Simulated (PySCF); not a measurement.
# C₆H₁₈Cl₂CoO₂P₂ radical: open-shell or spin-flip excitations

Computed with PySCF 2.14.0 and routines of our own; the level stands in each step. Atoms count from 0.

## Step 1: The system as given

31 atoms, charge 0, multiplicity 2; geometry from: GFN2-xTB.

## Step 2: Open-shell or spin-flip excitations: unrestricted TDA BP86/def2-SVP Co:def2-TZVP

Job settings and geometry (Å):

```
{"job": {"kind": "uabs", "xc": "BP86", "basis": {"default": "def2-SVP", "Co": "def2-TZVP"}, "nstates": 15, "tda": true, "pol": false}, "charge": 0, "multiplicity": 2}
Co     1.101100    -0.002310     0.735800
Cl     1.771220     1.308170     2.179610
Cl     2.684230    -1.322240     0.807530
O     -0.474750     1.144730     0.459660
P     -0.903620     2.420820     1.113460
C     -1.279440     2.281110     2.893590
C     -2.484950     2.903280     0.329570
C      0.207410     3.842890     0.840380
H     -1.767720     3.184130     3.247340
H     -0.356140     2.115610     3.442590
H     -1.937760     1.424430     3.029360
H     -3.204160     2.101040     0.477350
H     -2.869580     3.825850     0.752620
H     -2.317280     3.028480    -0.737690
H      1.134390     3.685410     1.385470
H      0.421690     3.899360    -0.225770
H     -0.270030     4.760200     1.171960
O      0.245170    -1.138820    -0.623360
P      0.678880    -2.418800    -1.266530
C      2.186850    -2.291180    -2.285820
C     -0.646350    -2.892040    -2.436050
C      0.831890    -3.841390    -0.133370
H      2.323930    -3.195750    -2.870560
H      3.044710    -2.131180    -1.637950
H      2.070420    -1.434280    -2.947540
H     -0.773550    -2.090420    -3.159740
H     -0.406170    -3.817550    -2.949580
H     -1.573190    -3.009000    -1.879250
H      1.687240    -3.691020     0.519900
H     -0.075500    -3.889280     0.466630
H      0.951090    -4.760260    -0.699590
```

Method: unrestricted TDA BP86/def2-SVP Co:def2-TZVP, vertical, gas phase, core orbitals frozen in the response.

Run with:

```bash
$ OMP_NUM_THREADS=4 python excited_run.py task.json out
```

The driver reads the jobs from task.json and runs them one after another.

**Question.** How long does this first job take on 4 threads of Arm Neoverse V2, shared host, and how much memory does it need?

About 6.5 min, with a peak of 2.3 GiB.
